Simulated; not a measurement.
# A two-dimensional sheet of SbAs of the honeycomb type: a line through an energy map, part 2 of 3

One line of a two-coordinate grid on a two-dimensional sheet of SbAs of the honeycomb type (2 atoms in the cell): lattice constant a of the sheet (both vectors scaled alike) is varied, at buckling: height of As1 above Sb2 = 0.651 Å.

DFT PBE+D3(BJ), scalar-relativistic, plane waves, PAW. The steps go on from the part before.

## Step 5: Point (3.708 Å, 0.651 Å)

Contents of input.yaml:

```yaml
crystal:
  lattice:
    - [3.708, 0.0, 0.0]
    - [-1.854, 3.2112221972, 0.0]
    - [0.0, 0.0, 28.0]
  atoms:
    - { symbol: As, position: [0.3333333333, 0.6666666667, 0.511625] }
    - { symbol: Sb, position: [0.6666666667, 0.3333333333, 0.488375] }
  periodic: [true, true, false]
basis:
  ecutwfc: 420
kpoints:
  mp_grid: { grid: [9, 9, 1] }
hamiltonian:
  xc: pbe
  dispersion: d3bj
scf:
  occupations: { method: gaussian, width: 0.02 }
output:
  forces: true
  stress: true
  eigenvalues: true
  write_density: true
  write_potential: true
  elf: true
  volumetric_format: npy
```

On the command line:

```sh
dft run input.yaml --threads 1 --pin off --max-ram 3072MiB --backend cpu --events-out ev --progress --plain --runs-dir out
```

Output:

```text
Warning: RAYON_NUM_THREADS=1 ignored (pool sized by the plan → 1); use --threads N
Engine: dft, x86_64-unknown-linux-gnu
Pseudopotentials: kind: paw
Pseudopotential: As, paw, valence charge 15, recommended cutoff 420 eV (normal), As.paw
Pseudopotential: Sb, paw, valence charge 15, recommended cutoff 420 eV (normal), Sb.paw
Functional definition: PBE
  parameter kappa = 0.804
  parameter beta = 0.06672455060314922
  exchange = pbe_x(kappa = kappa, mu = beta*pi^2/3)
  correlation = pbe_c(beta = beta)
Crystal: 2 atoms, lattice volume = 333.402 Å³
Basis set: ecut = 420 eV, 6525 PW (Γ), exchange–correlation on 50×50×384 points (8 copies of the dense FFT grid, shifted against one another)
Bands: 19, of which v1, the nominal top of the filled ones, is band 15 counted from 1 (14 counted from 0)
Symmetry: 6 space group operations
Space group: P3m1 (ITA 156), of the structure as read, at distance tolerance 6.9e-5 Å
k-points: 12 of 81 (time reversal used)
Non-local potential: As, projectors of the file, l = 0: 2, l = 1: 2, l = 2: 3, l = 3: 1
Non-local potential: Sb, projectors of the file, l = 0: 2, l = 1: 2, l = 2: 2, l = 3: 2
PAW form: soft (Blöchl's): semilocal exchange-correlation on the pseudo side does not see the compensation charge
PAW one-centre angular grid: As, 590 points (default); XC on 64 Gauss nodes
PAW one-centre angular grid: Sb, 590 points (default); XC on 64 Gauss nodes
Initial density: superposition of atomic densities (neutral atoms: chi_scale 0, normalization atom), corrected by the library's trained network
Initial wavefunctions: pseudopotential atomic-orbital guess
Functional: x = pbe(κ = 0.804, μ = 0.2195149727645171), c = pbe(β = 0.06672455060314922)
SCF iter   1: F=—  HF=-11336.462216 eV  |F-HF|=—  |Δ(HF+E_count)|=         —  Δρ=1.70e-3  dr2=1.64e-2  ethr=1.77e-3  ⟨swp⟩=14.7  Hψ=2017  notcnv=0
preconditioner: auto → LDOS  [metal: Δε(μ)=0.010 eV  Ē_g=9.110 eV  σ=0.020 eV  W_gap=0.26  n_scr=16 (ndim 8)  ℏωp=5.9 eV  f_vac=0.820  D(μ)=10.80/eV (n_scr^D=98)  β→1.0]
SCF iter   2: F=—  HF=-11336.460033 eV  |F-HF|=—  |Δ(HF+E_count)|=   2.18e-3  Δρ=8.32e-4  dr2=4.07e-3  ethr=5.47e-5  ⟨swp⟩=5.2  Hψ=695  notcnv=0  defer=1
SCF iter   3: F=—  HF=-11336.460811 eV  |F-HF|=—  |Δ(HF+E_count)|=   7.78e-4  Δρ=5.34e-4  dr2=2.02e-3  ethr=1.36e-5  ⟨swp⟩=3.8  Hψ=552  notcnv=0  defer=1
SCF iter   4: F=—  HF=-11336.460641 eV  |F-HF|=—  |Δ(HF+E_count)|=   1.70e-4  Δρ=3.12e-4  dr2=1.03e-3  ethr=6.72e-6  ⟨swp⟩=3.2  Hψ=515  notcnv=0  defer=1
SCF iter   5: F=—  HF=-11336.460713 eV  |F-HF|=—  |Δ(HF+E_count)|=   7.25e-5  Δρ=2.53e-4  dr2=8.72e-4  ethr=3.42e-6  ⟨swp⟩=3.4  Hψ=415  notcnv=0  defer=1
SCF iter   6: F=—  HF=-11336.460640 eV  |F-HF|=—  |Δ(HF+E_count)|=   7.31e-5  Δρ=1.83e-4  dr2=6.19e-4  ethr=2.91e-6  ⟨swp⟩=2.7  Hψ=280  notcnv=0  defer=1
SCF iter   7: F=—  HF=-11336.460576 eV  |F-HF|=—  |Δ(HF+E_count)|=   6.35e-5  Δρ=1.52e-4  dr2=2.86e-4  ethr=2.06e-6  ⟨swp⟩=2.8  Hψ=338  notcnv=0  defer=1
SCF iter   8: F=—  HF=-11336.460530 eV  |F-HF|=—  |Δ(HF+E_count)|=   4.67e-5  Δρ=7.29e-5  dr2=1.18e-4  ethr=9.54e-7  ⟨swp⟩=2.8  Hψ=371  notcnv=0  defer=1
SCF iter   9: F=—  HF=-11336.460523 eV  |F-HF|=—  |Δ(HF+E_count)|=   6.90e-6  Δρ=2.43e-5  dr2=5.12e-6  ethr=3.92e-7  ⟨swp⟩=3.2  Hψ=365  notcnv=0  defer=1
SCF iter  10: F=—  HF=-11336.460565 eV  |F-HF|=—  |Δ(HF+E_count)|=   4.20e-5  Δρ=1.22e-5  dr2=7.62e-7  ethr=1.71e-8  ⟨swp⟩=3.5  Hψ=465  notcnv=0  defer=1
SCF iter  11: F=—  HF=-11336.460566 eV  |F-HF|=—  |Δ(HF+E_count)|=   1.60e-6  Δρ=6.27e-6  dr2=1.33e-7  ethr=2.54e-9  ⟨swp⟩=3.0  Hψ=454  notcnv=0  defer=1
SCF iter  12: F=-11336.460568 eV  HF=-11336.460567 eV  |F-HF|=3.52e-7  |Δ(HF+E_count)|=   9.45e-7  Δρ=2.76e-6  dr2=1.84e-8  ethr=3.33e-10  ⟨swp⟩=20.8  Hψ=2346  notcnv=0
SCF 1 converged in 12 iterations: F = -11336.460568 eV  dr2 = 1.84e-8
WARN: The input density's exchange-correlation potential varies sharply where the density is thin. Do not read a vacuum level from v_tot or v_xc, or from such a field of the output density. On a cell that repeats whose density bears no net charge and no dipole along the vacuum's axis use v_es (v_loc + v_h of the components); under efield.dipole_correction with no amplitude use v_es + v_field, which holds any external_charges[].barrier, or the levels of the report's work_function block, which leave it out; under a non-zero efield.amplitude the vacuum is tilted and has no level; on a cell that repeats and bears such a dipole with no correction it is tilted too, and efield.dipole_correction with no amplitude gives each side of its ramp a level where efield: is served; in a cell that repeats whose density bears a net charge (total_charge, or a fill off its count) it is curved and has none; of a slab under crystal.periodic whose density bears no net charge use v_es, which has a level on each side, short of where the two are joined; of another it falls or rises all the way out and has none; of a slab beside external_charges read slab_vacuum_level instead, which it has where they leave it neutral. The grid or the basis barely resolves most such structure, and the values can differ between equally converged runs; as a rule a tighter scf.convergence.dr2_threshold does not remove it. Where the density itself ripples (under the LDA too) a higher basis.ecutwfc lessens it. The files hold the spikes' plane waves up to the density's cutoff. Files: v_tot and the like, and their columns of v_z.tsv (output.write_potential); v_xc and the like, and their columns of v_comp_z.tsv (output.write_potential_components); where files of the output density stand in their place, no point of their own thin density is over the threshold below, and this is of outcome.potential() and, of a run that writes arrays (npy), the arrays of these names. Measured: with its Gaussian average of σ = 0.25 Å subtracted twice, the exchange-correlation potential is over 0.1 eV at 2109 of the grid points where the equally averaged density (valence and model cores) is under 1e-3 e/Å³, and 0.277 eV at the most among them, at an averaged density of 1.9e-6 e/Å³. See output.write_potential in the manual, Limitations
SCF converged after 12 iterations
Free energy (F): -11336.460568 eV
Harris-Foulkes:  -11336.460567 eV  (|F-HF|=3.52e-7)
Internal energy: -11336.458602 eV  (E = F + TS)
E sigma→0 (E₀):  -11336.459585 eV
Entropy (-TS):   -0.001966 eV (-0.983 meV/atom)
Fermi energy:    -3.976355 eV
--- Per-component energies (eV) ---
  E_band       = -859.944803
  E_kinetic    = 324.929346
  E_local      = -46225.461196  (includes V_loc(G=0)·N_el)
  E_nonlocal   = -305.031437
  E_hartree    = 22896.160067
  E_xc         = -222.970685
  E_vxc        = -182.439087  (∫ρ·V_xc dr)
  E_paw        = -6411.990188  (= ΣΔE_a)
  E_vpaw       = -264.262364  (= ΣTr[D̂ρ^β])
  E_aug_tail   = 0.000006  (compensation charges beyond the density's cutoff)
  E_ewald      = 18608.404253
  E_disp       = -0.498767  (pairwise vdW)
  E_smearing   = -0.001966  (= −TS)
  E_closure    = 0.000000  (closes the sum)
  Σ components = -11336.460568   (vs F -11336.460568, Δ=0.00e0)
--- Forces (eV/Å), atoms counted from 1 ---
  atom   1  As     0.00000000    -0.00000000     6.90132285
  atom   2  Sb    -0.00000000     0.00000000    -6.90131812
  max |Σ_I F_I| component: 4.73e-6 eV/Å
--- 2D stress c σ (N/m, compression-positive) ---
       27.527975      -0.000000       0.000000
        0.000000      27.527975       0.000000
        0.000000       0.000000       0.000000
  P = ½ c Tr σ = 27.5280 N/m
--- Band table (eV; the first three rows and the last of 12) ---
  k-point 0: bands = ["-40.8593", "-40.8593", "-40.6805", "-40.6805", "-40.6371", "-34.3506", "-34.3506", "-34.0603", "-34.0549", "-34.0549", "-20.5040", "-10.3642", "-7.5433", "-7.5433", "-4.9364", "-3.2242", "-2.2338", "-2.2338", "-0.5183"]
  k-point 1: bands = ["-40.8596", "-40.8596", "-40.6804", "-40.6800", "-40.6373", "-34.3531", "-34.3442", "-34.0592", "-34.0561", "-34.0526", "-20.3329", "-10.3587", "-8.8755", "-7.9106", "-4.0530", "-3.1417", "-2.1032", "-1.5905", "-0.3454"]
  k-point 2: bands = ["-40.8605", "-40.8604", "-40.6801", "-40.6788", "-40.6379", "-34.3593", "-34.3280", "-34.0648", "-34.0594", "-34.0386", "-19.8262", "-11.6155", "-9.3890", "-8.6293", "-4.1716", "-3.3663", "-0.6314 (-0.6314°)", "-0.1131", "0.1386"]
  k-point 11: bands = ["-40.8703", "-40.8544", "-40.6796", "-40.6759", "-40.6394", "-34.3673", "-34.2912", "-34.0761", "-34.0712", "-34.0078", "-17.1438", "-15.7851", "-11.9096", "-6.8078", "-6.1000", "-1.4444", "0.6130", "1.4541", "1.8202"]
  ° read free of the cell's end (the report's vacuum.weakly_bound_levels)
```

Run time: 9.2 s. Hardware: 1 thread of Intel Xeon Platinum 8375C at 2.90GHz (Ice Lake), shared host; peak memory 0.53 GiB.

Read from this run: work function 4.01 eV (top face), 3.94 eV (bottom face).

Plane-averaged electrostatic potential energy of an electron across the slab, counted from the Fermi level:

(z (Å), V (eV)): (7.88, 3.94), (8.17, 3.94), (8.46, 3.94), (8.75, 3.94), (9.04, 3.94), (9.33, 3.94), (9.62, 3.94), (9.92, 3.94), (10.21, 3.94), (10.50, 3.93), (10.79, 3.92), (11.08, 3.88), (11.38, 3.82), (11.67, 3.67), (11.96, 3.34), (12.25, 2.62), (12.54, 1.03), (12.83, -2.30), (13.12, -6.37), (13.42, -10.16), (13.71, -13.18), (14.00, -12.72), (14.29, -9.94), (14.58, -6.91), (14.88, -4.30), (15.17, -0.85), (15.46, 1.92), (15.75, 3.09), (16.04, 3.60), (16.33, 3.83), (16.62, 3.93), (16.92, 3.97), (17.21, 3.99), (17.50, 4.00), (17.79, 4.00), (18.08, 4.01), (18.38, 4.01), (18.67, 4.01), (18.96, 4.01), (19.25, 4.01), (19.54, 4.01), (19.83, 4.01), (20.12, 4.01)

Density in a lattice plane of the grid's cell (edges 3.71 and 28.00 Å, at 0.333 of the third edge), which holds Sb.

Values in e/Å³, 12 rows by 6 columns:
```
 0.00  0.00  0.00  0.00  0.00  0.00
 0.00  0.00  0.00  0.00  0.00  0.00
 0.00  0.00  0.00  0.00  0.00  0.00
 0.00  0.00  0.00  0.00  0.00  0.00
 0.01  0.01  0.01  0.01  0.00  0.01
 0.45  0.37  0.46  2.10 11.34  1.98
 0.01  0.01  0.01  0.02  0.03  0.02
 0.00  0.00  0.00  0.00  0.00  0.00
 0.00  0.00  0.00  0.00  0.00  0.00
 0.00  0.00  0.00  0.00  0.00  0.00
 0.00  0.00  0.00  0.00  0.00  0.00
 0.00  0.00  0.00  0.00  0.00  0.00
```
Columns run along the first of these edges and rows up along the second, over one cell in 6 and 12 even steps from the bottom left corner. Atoms in the plane (fractional): Sb at (0.67, 0.49).

ELF in the same plane.

Ten even steps from ' ' (0.00) to '@' (0.70):
```
            
            
            
            
            
            
            
            
++##++--==--
##**##::  ::
++..++@@%%@@
      **@@**
            
            
            
            
            
            
            
            
```
Columns run along the first of these edges and rows up along the second, over one cell in 6 and 20 even steps from the bottom left corner. Atoms in the plane (fractional): Sb at (0.67, 0.49).

Both are smooth fields of the valence electrons: close to the nuclei they are not physical.

The highest ELF values outside the cores: 0.91 beside Sb, off the lines to its neighbours, 1.7 Å from Sb; 0.86 beside As, off the lines to its neighbours, 1.3 Å from As.

## Step 6: Point (3.769 Å, 0.651 Å)

Changes to input.yaml since step 5:

```diff
@@ -2,4 +2,4 @@
   lattice:
-    - [3.708, 0.0, 0.0]
-    - [-1.854, 3.2112221972, 0.0]
+    - [3.769, 0.0, 0.0]
+    - [-1.8845, 3.2640497468, 0.0]
     - [0.0, 0.0, 28.0]
@@ -22,5 +22 @@
   eigenvalues: true
-  write_density: true
-  write_potential: true
-  elf: true
-  volumetric_format: npy
```

On the command line:

```sh
dft run input.yaml --threads 1 --pin off --max-ram 3072MiB --backend cpu --events-out ev --progress --plain --runs-dir out
```

Output (excerpt; [...] marks lines left out):

```text
[...]
SCF converged after 10 iterations
Free energy (F): -11337.085934 eV
[...]
E sigma→0 (E₀):  -11337.085425 eV
Entropy (-TS):   -0.001018 eV (-0.509 meV/atom)
Fermi energy:    -3.978405 eV
[...]
--- Forces (eV/Å), atoms counted from 1 ---
  atom   1  As     0.00000000     0.00000000     6.05802880
  atom   2  Sb     0.00000000    -0.00000000    -6.05801398
[...]
--- 2D stress c σ (N/m, compression-positive) ---
[...]
        0.000000      23.294621       0.000000
        0.000000       0.000000       0.000000
  P = ½ c Tr σ = 23.2946 N/m
--- Band table (eV; the first three rows and the last of 12) ---
  k-point 0: bands = ["-40.7335", "-40.7335", "-40.5680", "-40.5680", "-40.5279", "-34.2235", "-34.2235", "-33.9557", "-33.9557", "-33.9555", "-20.1184", "-10.1800", "-7.5316", "-7.5316", "-5.2354", "-3.1748", "-2.2818", "-2.2818", "-0.4693"]
[...]
  ° read free of the cell's end (the report's vacuum.weakly_bound_levels)
```

Run time: 7.9 s. Hardware: 1 thread of Intel Xeon Platinum 8375C at 2.90GHz (Ice Lake), shared host; peak memory 0.53 GiB.

Read from this run: work function 4.03 eV (top face), 3.92 eV (bottom face).

## Step 7: Point (3.830 Å, 0.651 Å)

Changes to input.yaml since step 6:

```diff
@@ -2,4 +2,4 @@
   lattice:
-    - [3.769, 0.0, 0.0]
-    - [-1.8845, 3.2640497468, 0.0]
+    - [3.83, 0.0, 0.0]
+    - [-1.915, 3.3168772965, 0.0]
     - [0.0, 0.0, 28.0]
```

On the command line:

```sh
dft run input.yaml --threads 1 --pin off --max-ram 3072MiB --backend cpu --events-out ev --progress --plain --runs-dir out
```

Output (excerpt; [...] marks lines left out):

```text
Warning: RAYON_NUM_THREADS=1 ignored (pool sized by the plan → 1); use --threads N
[...]
[... 4 set-up lines as earlier in the session ...]
[...]
Crystal: 2 atoms, lattice volume = 355.702 Å³
[...]
       19.519210       0.000000       0.000000
        0.000000      19.519210       0.000000
        0.000000       0.000000       0.000000
  P = ½ c Tr σ = 19.5192 N/m
--- Band table (eV; the first three rows and the last of 12) ---
  k-point 0: bands = ["-40.6437", "-40.6437", "-40.4905", "-40.4905", "-40.4533", "-34.1333", "-34.1333", "-33.8911", "-33.8911", "-33.8870", "-19.7699", "-10.0419", "-7.5290", "-7.5290", "-5.5339", "-3.1374", "-2.3432", "-2.3432", "-0.4330"]
[...]
  ° read free of the cell's end (the report's vacuum.weakly_bound_levels)
```

It took 7.6 s on 1 thread of Intel Xeon Platinum 8375C at 2.90GHz (Ice Lake), shared host; peak memory 0.5 GiB.

From the log: work function 4.08 eV (top face), 3.93 eV (bottom face).

(Part 2 of 3 ends here.)
